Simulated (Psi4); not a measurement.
**C3H2F4 (2,3,3,3-tetrafluoropropene), step by step**

Aim: a geometry optimisation (PBE-D3(BJ)/def2-SVP), then the harmonic vibrations of C3H2F4 (2,3,3,3-tetrafluoropropene). 

The calculation is run with Psi4 1.11.

**1. The system as given**

The species is C3H2F4 (9 atoms), meant as a singlet with charge 0. SMILES: `C=C(F)C(F)(F)F`. Geometry: relaxed at PBE0-D4/def2-TZVP. The run starts from this shape.

Bond lengths: C1–C2 1.315 Å, C2–F3 1.331 Å, C2–C4 1.505 Å, C4–F5 1.335 Å, C4–F6 1.332 Å, C4–F7 1.335 Å, C1–H8 1.082 Å, C1–H9 1.079 Å. Some angles: C1–C2–F3 123.0°, C1–C2–C4 125.9°, F3–C2–C4 111.1°, C2–C4–F5 110.9°, C2–C4–F6 111.2°, C2–C4–F7 110.9°, F5–C4–F6 108.1°, F5–C4–F7 107.4°, F6–C4–F7 108.1°, C2–C1–H8 120.5°.

**2. A structure relaxation at PBE-D3(BJ)/def2-SVP (density fitting) (run 1)**

c3h2f4.in

```
memory 1600 MB

molecule {
  C
  C 1 R2
  F 2 R3 1 A3
  C 2 R4 1 A4 3 D4
  F 4 R5 2 A5 1 D5
  F 4 R6 5 A6 2 D6
  F 4 R7 6 A7 5 D7
  H 1 R8 2 A8 3 D8
  H 1 R9 8 A9 2 D9

  R2 = 1.315452
  R3 = 1.330526
  A3 = 123.04249
  R4 = 1.505037
  A4 = 125.89158
  D4 = 179.97401
  R5 = 1.335468
  A5 = 110.92278
  D5 = -120.20619
  R6 = 1.331631
  A6 = 108.11929
  D6 = -122.17043
  R7 = 1.33526
  A7 = 108.13174
  D7 = 115.99332
  R8 = 1.081603
  A8 = 120.47322
  D8 = 0.00032
  R9 = 1.079495
  A9 = 119.62158
  D9 = -179.99984
  units angstrom
}

set {
  geom_maxiter 60
}

e_tot = optimize("pbe-d3(bj)/def2-SVP")
print_variables()
```

Run with:

```console
$ psi4 -n 1 c3h2f4.in c3h2f4.out
```

c3h2f4.out:

```text
[...]
  Running in c1 symmetry.
[...]
  Nuclear repulsion =  334.196087406172580
[...]
  Multiplicity = 1
[...]
  Nalpha       = 28
  Nbeta        = 28
[...]
    Number of basis functions: 108
[...]
   @DF-RKS iter   1:  -513.68341093710899    1.02335e-01   7.06244e-03 DIIS/ADIIS
[...]
   @DF-RKS iter   8:  -513.97088998853326   -3.18323e-12   4.14372e-09 DIIS
[...]
  @DF-RKS Final Energy:  -513.97088998853326
   => Energetics <=
    Nuclear Repulsion Energy =            330.6648148745117624
    One-Electron Energy =               -1368.6396173177613491
    Two-Electron Energy =                 582.2658618545855234
    DFT Exchange-Correlation Energy =     -58.2563108587596261
    Empirical Dispersion Energy =          -0.0056385411094437
    VV10 Nonlocal Energy =                  0.0000000000000000
    Total Energy =                       -513.9708899885332585
[...]
 Multipole Moments:
 ------------------------------------------------------------------------------------
     Multipole            Electronic (a.u.)      Nuclear  (a.u.)        Total (a.u.)
 ------------------------------------------------------------------------------------
 L = 1.  Multiply by 2.5417464519 to convert [e a0] to [Debye]
 Dipole X            :          0.0004083           -0.0005682           -0.0001599
 Dipole Y            :          1.9688477           -2.0985071           -0.1296594
 Dipole Z            :          5.6643722           -6.3411819           -0.6768097
 Magnitude           :                                                    0.6891175
[...]
  -Total Gradient:
     Atom            X                  Y                   Z
    ------   -----------------  -----------------  -----------------
       1        0.000002996135     0.000045271731     0.000268446487
       2       -0.000002751512    -0.000007698913    -0.000214144634
       3       -0.000003034771    -0.000055707413    -0.000022259210
       4       -0.000014675903    -0.000013599812    -0.000070924429
       5        0.000082834596    -0.000061332603     0.000037742006
       6        0.000001717909    -0.000108135957     0.000030089570
       7       -0.000067247047    -0.000063761749     0.000028971552
       8        0.000001317627    -0.000015501739    -0.000105382651
       9       -0.000000736982     0.000072239494    -0.000058714527
[...]
    Final optimized geometry and variables:
    Molecular point group: c1
    Full point group: C1
    Geometry (in Angstrom), charge = 0, multiplicity = 1:
    C
    C             1          R2
    F             2          R3      1          A3
    C             2          R4      1          A4      3          D4
    F             4          R5      2          A5      1          D5
    F             4          R6      5          A6      2          D6
    F             4          R7      6          A7      5          D7
    H             1          R8      2          A8      3          D8
    H             1          R9      8          A9      2          D9
    A3        =  123.2047454140
[...]
```

Standard output:

```text
Optimizer: Optimization complete!
```

Run time: 51 s. Hardware: 1 thread of Intel Xeon Platinum 8259CL at 2.50GHz (Skylake/Cascade Lake), shared host; peak memory 0.79 GiB.

Step by step:

| step | energy from the first frame kept (eV) | largest force (eV/Å) |
| --- | --- | --- |
| 0 | 0.0000 | 0.8743 |
| 1 | -0.0490 | 0.2841 |
| 2 | -0.0499 | 0.0410 |
| 3 | -0.0500 | 0.0140 |

After the run. Bond lengths: C1–C2 1.337 Å, C2–F3 1.341 Å, C2–C4 1.515 Å, C4–F5 1.351 Å, C4–F6 1.348 Å, C4–F7 1.351 Å, C1–H8 1.099 Å, C1–H9 1.097 Å. Some angles: C1–C2–F3 123.2°, C1–C2–C4 125.4°, F3–C2–C4 111.3°, C2–C4–F5 110.8°, C2–C4–F6 111.0°, C2–C4–F7 110.8°, F5–C4–F6 108.3°, F5–C4–F7 107.5°, F6–C4–F7 108.3°, C2–C1–H8 120.4°.

**3. Vibrational wavenumbers at PBE-D3(BJ)/def2-SVP (density fitting) (run 2)**

calc.dat

```
memory 1.6 GB

molecule m {
  C      0.142399    -0.957371     1.086386
  C     -0.036442    -0.534147    -0.168856
  F     -0.229256    -1.364911    -1.203349
  C     -0.050151     0.913920    -0.614371
  F     -1.231597     1.227902    -1.189713
  F      0.145249     1.743472     0.430596
  F      0.919768     1.144770    -1.526103
  H      0.136889    -2.031705     1.317161
  H      0.295608    -0.227965     1.891044
}

set globals {
  basis                      def2-SVP
  t                          500.0
  rotational_symmetry_number 1
}

frequencies("pbe-d3bj2b")
```

Run with:

```console
$ psi4 calc.dat calc.out -n 1
```

calc.out (excerpt; [...] marks lines left out):

```text
[...]
  Running in c1 symmetry.
[...]
  Nuclear repulsion =  330.664811823181878
[...]
  Multiplicity = 1
[...]
  Nalpha       = 28
  Nbeta        = 28
[...]
    Number of basis functions: 108
[...]
   @DF-RKS iter   1:  -513.69594886555524   -2.05124e-02   6.92824e-03 DIIS/ADIIS
[...]
   @DF-RKS iter  13:  -513.97088838567868   -1.47793e-12   4.92930e-09 DIIS
[...]
  @DF-RKS Final Energy:  -513.97088838567868
   => Energetics <=
    Nuclear Repulsion Energy =            330.6691386025177053
    One-Electron Energy =               -1368.6474804461795429
    Two-Electron Energy =                 582.2697322240527456
    DFT Exchange-Correlation Energy =     -58.2566400597645497
    Empirical Dispersion Energy =          -0.0056387063050037
    VV10 Nonlocal Energy =                  0.0000000000000000
    Total Energy =                       -513.9708883856786770
[...]
  -Total Gradient:
     Atom            X                  Y                   Z
    ------   -----------------  -----------------  -----------------
       1        0.000073422161     0.000822251599     0.000272222948
       2        0.000038865361     0.000100235726     0.000231439584
       3        0.000014546120    -0.000074444299     0.000025416905
       4        0.000014260481    -0.000040060986     0.000055469043
       5       -0.000097061578    -0.000037048259    -0.000045189557
       6       -0.000015690439    -0.000096597527    -0.000063909225
       7        0.000060489022    -0.000052432724    -0.000059208302
       8        0.000018237497    -0.000301130373     0.000267271420
       9       -0.000110819016    -0.000552081495    -0.000647768387
[...]
  ==> Harmonic Vibrational Analysis <==
[...]
  Freq [cm^-1]                 52.1497             219.0356            226.1046
[...]
  IR activ [km/mol]             0.6182              0.1187              1.1369
[...]
  Freq [cm^-1]                 356.8091            405.0662            481.2506
[...]
  IR activ [km/mol]             0.5659              1.4523              0.6995
[...]
  Freq [cm^-1]                 727.7989            775.8233            859.4716
[...]
  IR activ [km/mol]             0.3411              1.4369             45.1463
[...]
  Freq [cm^-1]                 924.3973           1140.5700           1158.1497
[...]
  Freq [cm^-1]                1190.8897           1332.9460           1365.1105
[...]
  Freq [cm^-1]                1714.6719           3119.1640           3231.4622
[...]
```

On the terminal:

```text
Warning: used thermodynamics relations inappropriate for low-frequency modes: ['52.1497' '219.0356' '226.1046' '356.8091' '405.0662' '481.2506'
 '557.8441' '598.4210']
```

Wall time 10 min (1 thread of Intel Xeon Platinum 8259CL at 2.50GHz (Skylake/Cascade Lake), shared host); peak memory 0.83 GiB.

**4. Summary of results**

| quantity | value |
| --- | --- |
| run 1, PBE-D3(BJ)/def2-SVP: total energy at the end | -513.97089 Eh |
| run 1, PBE-D3(BJ)/def2-SVP: dipole moment | 1.75 D |
| run 1, PBE-D3(BJ)/def2-SVP: HOMO energy | -7.00 eV |
| run 1, PBE-D3(BJ)/def2-SVP: LUMO energy | -1.62 eV |
| run 1, PBE-D3(BJ)/def2-SVP: HOMO–LUMO gap | 5.38 eV |
| run 1, PBE-D3(BJ)/def2-SVP: dispersion energy | -14.80 kJ/mol |
| run 2, PBE-D3(BJ)/def2-SVP: lowest harmonic wavenumber | 52 cm⁻¹ |
| run 2, PBE-D3(BJ)/def2-SVP: highest harmonic wavenumber | 3231 cm⁻¹ |
| run 2, PBE-D3(BJ)/def2-SVP: zero-point energy | 126.2 kJ/mol |
| run 2, PBE-D3(BJ)/def2-SVP: ideal-gas entropy at 500 K (symmetry number 1 as used) | 96.0 cal/(mol K) |

**Reading.** The optimisation (run 1, PBE-D3(BJ)/def2-SVP) took 4 steps and changed the energy by -0.050 eV. All 21 modes (run 2, PBE-D3(BJ)/def2-SVP) are real, so the shape is a minimum at this level.
